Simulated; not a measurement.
# Yb4Mg: what a guessed cell relaxes into, part 3 of 4

The task: take a trial cell of Yb4Mg to zero force and stress.

DFT PBE, scalar-relativistic, plane waves, PAW. Earlier steps stand in the parts before.

**4. Spin check on a coarse mesh**

The input, input.yaml:

```yaml
crystal:
  lattice:
    - [5.9210172126, 0.0, 0.0]
    - [0.0, 5.9210172126, 0.0]
    - [0.0, 0.0, 5.9210172126]
  atoms:
    - { symbol: Yb, position: [0.0, 0.5, 0.5], spin: 1.0 }
    - { symbol: Yb, position: [0.5, 0.0, 0.5], spin: 1.0 }
    - { symbol: Yb, position: [0.5, 0.5, 0.0], spin: 1.0 }
    - { symbol: Yb, position: [0.0, 0.0, 0.0], spin: 1.0 }
    - { symbol: Mg, position: [0.5, 0.5, 0.5] }
basis:
  ecutwfc: 420
kpoints:
  mp_grid: { grid: [4, 4, 4] }
hamiltonian:
  xc: pbe
scf:
  occupations: { method: gaussian, width: 0.1 }
  lower_state_search: "off"
output:
  forces: true
  stress: true
  eigenvalues: true
  populations: true
magnetization:
  spin_polarized: true
```

Started as:

```
$ dft run input.yaml --threads 1 --pin off --max-ram 2560MiB --backend cpu --events-out ev --progress --plain --runs-dir out
```

The log of the run:

```text
Warning: RAYON_NUM_THREADS=1 ignored (pool sized by the plan → 1); use --threads N
Yb: projections on atomic orbitals take those of the free atom [Kr 4d10] 4f14 5s2 5p6 5d0 6s2, of charge +0.00 (hamiltonian.pseudopotentials.projection_atoms); the dataset's partial waves leave at most 1.5e-4 of an orbital's norm unspanned inside its sphere
Engine: dft, aarch64-unknown-linux-gnu
Pseudopotentials: kind: paw
Pseudopotential: Yb, paw, valence charge 24, recommended cutoff 420 eV (normal), Yb.paw
Pseudopotential: Mg, paw, valence charge 10, recommended cutoff 420 eV (normal), Mg.paw
Functional definition: PBE
  parameter kappa = 0.804
  parameter beta = 0.06672455060314922
  exchange = pbe_x(kappa = kappa, mu = beta*pi^2/3)
  correlation = pbe_c(beta = beta)
Crystal: 5 atoms, lattice volume = 207.582 Å³
Basis set: ecut = 420 eV, 3959 PW (Γ), exchange–correlation on 80×80×80 points (8 copies of the dense FFT grid, shifted against one another)
Bands: 66, of which v1, the nominal top of the filled ones, is band 53 counted from 1 (52 counted from 0)
Symmetry: 48 space group operations
Space group: Pm-3m (ITA 221), of the structure as read, at distance tolerance 5.9e-5 Å
Magnetic group: BNS 221.92 (UNI 1594), of the structure as read, at distance tolerance 5.9e-5 Å
k-points: 10 of 64
Non-local potential: Yb, projectors of the file, l = 0: 3, l = 1: 2, l = 2: 2, l = 3: 3
Non-local potential: Mg, projectors of the file, l = 0: 3, l = 1: 2, l = 2: 1
PAW form: soft (Blöchl's): semilocal exchange-correlation on the pseudo side does not see the compensation charge
PAW one-centre angular grid: Yb, 590 points (default); XC on 64 Gauss nodes
PAW one-centre angular grid: Mg, 110 points (default); XC on 64 Gauss nodes
Initial density: superposition of atomic densities (chi_scale 0.1, normalization cell)
Starting moments: Σ|m| = 4 μB on 4 of 5 sites
Initial wavefunctions: pseudopotential atomic-orbital guess
Functional: x = pbe(κ = 0.804, μ = 0.2195149727645171), c = pbe(β = 0.06672455060314922)
SCF iter   1: F=—  HF=-57102.402759 eV  |F-HF|=—  |Δ(HF+E_count)|=         —  Δρ=6.66e-2 (↑2.80e-2 ↓6.66e-2)  dr2=4.75e0  dr2_m=4.06e0  M=0.543 μB ∫|m|=0.543 μB  β_m=0.30  ethr=3.10e-3  ⟨swp⟩=8.0  Hψ=5730  notcnv=0
preconditioner: auto → Kerker (q_TF=auto, 2.439 Å⁻¹)  [metal: Δε(μ)=0.012 eV  Ē_g=3.209 eV  σ=0.100 eV  W_gap=0.07  n_scr=56 (ndim 8)  ℏωp=20.9 eV  f_vac=0.004  D(μ)=7.02/eV (n_scr^D=56)]
spin=Collinear: Kerker preconditioning applied to the charge; magnetization (m = ρ↑ − ρ↓) channel mixes plain (no charge-response kernel on spin).
SCF iter   2: F=—  HF=-57103.212776 eV  |F-HF|=—  |Δ(HF+E_count)|=   8.10e-1  Δρ=1.97e-1 (↑3.26e-2 ↓1.97e-1)  dr2=1.13e2  dr2_m=1.64e1  M=3.748 μB ∫|m|=3.751 μB  β_m=0.30  ethr=3.10e-3  ⟨swp⟩=4.0  Hψ=3220  notcnv=0  defer=100
SCF iter   3: F=—  HF=-57102.853709 eV  |F-HF|=—  |Δ(HF+E_count)|=   3.59e-1  Δρ=7.30e-2 (↑3.33e-2 ↓7.30e-2)  dr2=1.01e1  dr2_m=3.66e0  M=1.894 μB ∫|m|=1.912 μB  β_m=0.30  ethr=3.10e-3  ⟨swp⟩=3.2  Hψ=3430  notcnv=0  defer=61
SCF iter   4: F=—  HF=-57102.276018 eV  |F-HF|=—  |Δ(HF+E_count)|=   5.78e-1  Δρ=5.57e-2 (↑2.27e-2 ↓5.57e-2)  dr2=3.22e0  dr2_m=2.75e0  M=0.422 μB ∫|m|=0.438 μB  β_m=0.30  ethr=3.10e-3  ⟨swp⟩=3.4  Hψ=2651  notcnv=0  defer=64
SCF iter   5: F=—  HF=-57102.056024 eV  |F-HF|=—  |Δ(HF+E_count)|=   2.20e-1  Δρ=3.98e-2 (↑1.45e-2 ↓3.98e-2)  dr2=1.30e0  dr2_m=1.39e0  M=0.406 μB ∫|m|=0.413 μB  β_m=0.30  ethr=3.03e-3  ⟨swp⟩=3.4  Hψ=2195  notcnv=0  defer=91
SCF iter   6: F=—  HF=-57102.115160 eV  |F-HF|=—  |Δ(HF+E_count)|=   5.91e-2  Δρ=3.08e-2 (↑8.03e-3 ↓3.08e-2)  dr2=1.14e0  dr2_m=6.94e-1  M=0.387 μB ∫|m|=0.391 μB  β_m=0.30  ethr=1.23e-3  ⟨swp⟩=1.4  Hψ=1386  notcnv=0  defer=89
SCF iter   7: F=—  HF=-57102.391116 eV  |F-HF|=—  |Δ(HF+E_count)|=   2.76e-1  Δρ=6.12e-2 (↑1.70e-2 ↓6.12e-2)  dr2=1.20e1  dr2_m=1.02e0  M=1.773 μB ∫|m|=1.774 μB  β_m=0.30  ethr=1.07e-3  ⟨swp⟩=3.1  Hψ=2362  notcnv=0  defer=90
Mixer restart at iter 7: flushing history
spin-set hold released at iteration 7 (site moments contracting): the magnetisation degrees of freedom join the quasi-Newton model from the next iteration; the mixer history was flushed
SCF iter   8: F=—  HF=-57105.097075 eV  |F-HF|=—  |Δ(HF+E_count)|=    2.71e0  Δρ=5.04e-2 (↑1.69e-2 ↓5.04e-2)  dr2=8.12e0  dr2_m=5.60e-1  M=0.802 μB ∫|m|=0.802 μB  β_m=0.21  ethr=1.07e-3  ⟨swp⟩=4.1  Hψ=3854  notcnv=0  defer=88
SCF iter   9: F=—  HF=-57102.616508 eV  |F-HF|=—  |Δ(HF+E_count)|=    2.48e0  Δρ=3.36e-2 (↑4.75e-3 ↓3.36e-2)  dr2=2.34e0  dr2_m=4.56e-1  M=0.359 μB ∫|m|=0.360 μB  β_m=0.23  ethr=1.07e-3  ⟨swp⟩=3.8  Hψ=3617  notcnv=0  defer=84
[... 19 lines left out ...]
SCF iter  29: F=—  HF=-57101.932353 eV  |F-HF|=—  |Δ(HF+E_count)|=   1.15e-7  Δρ=4.19e-6 (↑4.19e-6 ↓3.80e-6)  dr2=1.47e-7  dr2_m=3.77e-9  M=0.309 μB ∫|m|=0.319 μB  β_m=0.51  ethr=1.39e-10  ⟨swp⟩=2.6  Hψ=2408  notcnv=0
iter 30 did not close the SCF: its close was put off for a magnetic moment that had not settled (scf_convergence_deferred on its scf_iter line)
SCF iter  30: F=-57101.932353 eV  HF=-57101.932353 eV  |F-HF|=8.61e-9  |Δ(HF+E_count)|=   1.43e-7  Δρ=1.73e-6 (↑1.21e-6 ↓1.73e-6)  dr2=8.97e-9  dr2_m=2.07e-9  M=0.315 μB ∫|m|=0.325 μB  β_m=0.75  ethr=9.43e-11  ⟨swp⟩=7.8  Hψ=6511  notcnv=0
iter 31 did not close the SCF: its close was put off for a magnetic moment that had not settled (scf_convergence_deferred on its scf_iter line)
SCF iter  31: F=-57101.932353 eV  HF=-57101.932353 eV  |F-HF|=5.91e-9  |Δ(HF+E_count)|=   1.65e-8  Δρ=9.81e-7 (↑7.89e-7 ↓9.81e-7)  dr2=4.73e-9  dr2_m=4.55e-10  M=0.313 μB ∫|m|=0.323 μB  β_m=0.71  ethr=8.46e-12  ⟨swp⟩=3.0  Hψ=5793  notcnv=0
iter 32 did not close the SCF: its close was put off for a magnetic moment that had not settled (scf_convergence_deferred on its scf_iter line)
SCF iter  32: F=-57101.932353 eV  HF=-57101.932353 eV  |F-HF|=7.84e-9  |Δ(HF+E_count)|=   2.22e-8  Δρ=1.10e-6 (↑1.10e-6 ↓8.19e-7)  dr2=7.29e-9  dr2_m=2.69e-10  M=0.315 μB ∫|m|=0.325 μB  β_m=0.68  ethr=4.47e-12  ⟨swp⟩=2.7  Hψ=5478  notcnv=0
iter 33 did not close the SCF: its close was put off for a magnetic moment that had not settled (scf_convergence_deferred on its scf_iter line)
SCF iter  33: F=-57101.932353 eV  HF=-57101.932353 eV  |F-HF|=1.68e-9  |Δ(HF+E_count)|=   2.94e-9  Δρ=6.08e-7 (↑6.08e-7 ↓4.08e-7)  dr2=1.86e-9  dr2_m=1.14e-10  M=0.316 μB ∫|m|=0.325 μB  β_m=0.84  ethr=4.47e-12  ⟨swp⟩=2.1  Hψ=4193  notcnv=0
SCF iter  34: F=-57101.932353 eV  HF=-57101.932353 eV  |F-HF|=1.46e-11  |Δ(HF+E_count)|=   1.70e-9  Δρ=1.05e-7 (↑8.49e-8 ↓1.05e-7)  dr2=5.54e-11  dr2_m=5.84e-12  M=0.316 μB ∫|m|=0.325 μB  ethr=1.76e-12  ⟨swp⟩=2.0  Hψ=4314  notcnv=0
SCF 1 converged in 34 iterations: F = -57101.932353 eV  dr2 = 5.54e-11
SCF converged after 34 iterations
Magnetization: 0.3156 μB (53.1578 up, 52.8422 down)
Absolute magnetization: 0.3340 μB (∫|ρ↑−ρ↓|, with the PAW one-centre terms)
Spin contamination: 0.0032 ħ² per cell (⟨S²⟩ above its minimum at these occupations)
Per-site moments (μB) at R_I (Å): [(0.0113756455959673, 1.2212098000987501), (0.011375645595967527, 1.2212098000987501), (0.011375645595967066, 1.2212098000987501), (0.020946505375607483, 1.7270514618025883), (0.02918889603522757, 1.2212098000987501)]
Free energy (F): -57101.932353 eV
Harris-Foulkes:  -57101.932353 eV  (|F-HF|=1.46e-11)
Internal energy: -57101.883283 eV  (E = F + TS)
E sigma→0 (E₀):  -57101.907818 eV
Entropy (-TS):   -0.049070 eV (-9.814 meV/atom)
Fermi energy:    7.565741 eV
--- Per-component energies (eV) ---
  E_band       = -637.217685
  E_kinetic    = 1475.227103
  E_local      = -29344.899260  (includes V_loc(G=0)·N_el)
  E_nonlocal   = 2324.057310
  E_hartree    = 12664.570072
  E_xc         = -672.428296
  E_vxc        = -837.776378  (∫ρ·V_xc dr)
  E_paw        = -29722.354234  (= ΣΔE_a)
  E_vpaw       = 417.034856  (= ΣTr[D̂ρ^β])
  E_aug_tail   = 0.000011  (compensation charges beyond the density's cutoff)
  E_ewald      = -13826.055990
  E_smearing   = -0.049070  (= −TS)
  E_closure    = -0.000000  (closes the sum)
  Σ components = -57101.932353   (vs F -57101.932353, Δ=0.00e0)
--- Forces (eV/Å), atoms counted from 1 ---
  atom   1  Yb     0.00000000     0.00000000    -0.00000000
  atom   2  Yb     0.00000000    -0.00000000    -0.00000000
  atom   3  Yb     0.00000000    -0.00000000     0.00000000
  atom   4  Yb    -0.00000000    -0.00000000     0.00000000
  atom   5  Mg     0.00000000    -0.00000000     0.00000000
  max |Σ_I F_I| component: 1.47e-28 eV/Å
--- Stress (GPa, compression-positive) ---
        0.143984       0.000000       0.000000
       -0.000000       0.143984      -0.000000
        0.000000       0.000000       0.143984
  P = ⅓ Tr σ = 0.1440 GPa (1.440 kbar)
--- Band table (eV; the first three rows and the last of 20) ---
  k-point 0 ↑: bands = ["-68.0552", "-44.3008", "-44.1752", "-44.1726", "-44.1726", "-34.8145", "-34.8145", "-34.8145", "-16.7339", "-16.7339", "-16.7339", "-16.6477", "-16.6477", "-16.6477", "-16.5514", "-16.5514", "-16.5514", "-16.5443", "-16.5443", "-16.5443", "2.4417", "5.5259", "6.9041", "6.9041", "7.0588", "7.0588", "7.0588", "7.1422", "7.1422", "7.1422", "7.1576", "7.1688", "7.1688", "7.1688", "7.1974", "7.1974", "7.1974", "7.2268", "7.2268", "7.2352", "7.2352", "7.2352", "7.2403", "7.2403", "7.2403", "7.2411", "7.2411", "7.2411", "7.2416", "7.2765", "7.2765", "7.2765", "7.8079", "7.8079", "7.8079", "7.8678", "7.8678", "7.8678", "9.9848", "9.9848", "9.9848", "10.7683", "10.7683", "11.6172", "11.6172", "11.6172"]
  k-point 1 ↑: bands = ["-68.0552", "-44.3008", "-44.1749", "-44.1729", "-44.1726", "-34.8145", "-34.8145", "-34.8144", "-16.7320", "-16.7320", "-16.7311", "-16.6460", "-16.6460", "-16.6450", "-16.5526", "-16.5526", "-16.5524", "-16.5517", "-16.5469", "-16.5469", "2.7507", "5.2162", "6.4164", "7.0688", "7.0688", "7.1036", "7.1162", "7.1442", "7.1442", "7.1612", "7.1623", "7.1623", "7.1663", "7.1781", "7.1981", "7.1981", "7.2046", "7.2189", "7.2268", "7.2356", "7.2356", "7.2375", "7.2380", "7.2380", "7.2385", "7.2433", "7.2440", "7.2440", "7.2553", "7.2707", "7.2707", "7.3431", "7.6263", "7.6263", "8.0046", "8.0046", "8.0820", "8.3571", "9.5693", "9.6408", "10.1197", "10.1197", "10.2339", "10.9280", "11.2229", "11.2422"]
  k-point 2 ↑: bands = ["-68.0552", "-44.3008", "-44.1744", "-44.1735", "-44.1726", "-34.8145", "-34.8145", "-34.8142", "-16.7301", "-16.7301", "-16.7283", "-16.6442", "-16.6442", "-16.6413", "-16.5615", "-16.5535", "-16.5535", "-16.5520", "-16.5498", "-16.5498", "3.3048", "4.3710", "6.8221", "7.0454", "7.0845", "7.0845", "7.1474", "7.1474", "7.1483", "7.1483", "7.1682", "7.1687", "7.1750", "7.1754", "7.1924", "7.1982", "7.1982", "7.2267", "7.2316", "7.2316", "7.2323", "7.2340", "7.2378", "7.2405", "7.2405", "7.2553", "7.2557", "7.2557", "7.2564", "7.2564", "7.2781", "7.5335", "7.5335", "7.8645", "8.0532", "8.0532", "8.0749", "8.4660", "9.0105", "9.1596", "9.7478", "9.8623", "10.4271", "10.4271", "10.6964", "10.6964"]
  k-point 9 ↓: bands = ["-68.0487", "-44.2965", "-44.1674", "-44.1674", "-44.1674", "-34.8067", "-34.8067", "-34.8067", "-16.7311", "-16.7311", "-16.7311", "-16.6889", "-16.5974", "-16.5974", "-16.5681", "-16.5681", "-16.5681", "-16.5233", "-16.5233", "-16.5233", "5.2445", "5.4304", "5.4304", "5.4304", "6.1232", "7.1193", "7.1193", "7.1193", "7.1369", "7.1581", "7.1581", "7.1584", "7.1584", "7.1584", "7.1895", "7.1895", "7.1895", "7.1899", "7.1899", "7.2087", "7.2087", "7.2087", "7.2314", "7.2314", "7.2314", "7.2397", "7.2586", "7.2725", "7.2725", "7.2725", "7.2816", "7.2816", "7.2816", "7.5007", "7.5007", "7.5007", "9.1903", "9.1903", "9.1903", "10.0312", "10.0312", "10.0312", "10.0635", "10.0635", "12.3355", "12.3355"]
--- Löwdin populations: 5 sites ---
  site symbol       q [e]    m [muB]
     0     Yb     24.2674     0.0673
     1     Yb     24.2674     0.0673
     2     Yb     24.2674     0.0673
     3     Yb     23.8102     0.0525
     4     Mg      8.8952     0.0027
  spilling = 0.004647 (of n_electrons = 106.000000)
```

Wall time 62 s (1 thread of Arm Neoverse V2, shared host).

The SCF converged, but the job hit its time limit in the analysis after it, so its record is incomplete and it isn't used below.

(Part 3 of 4 ends here.)
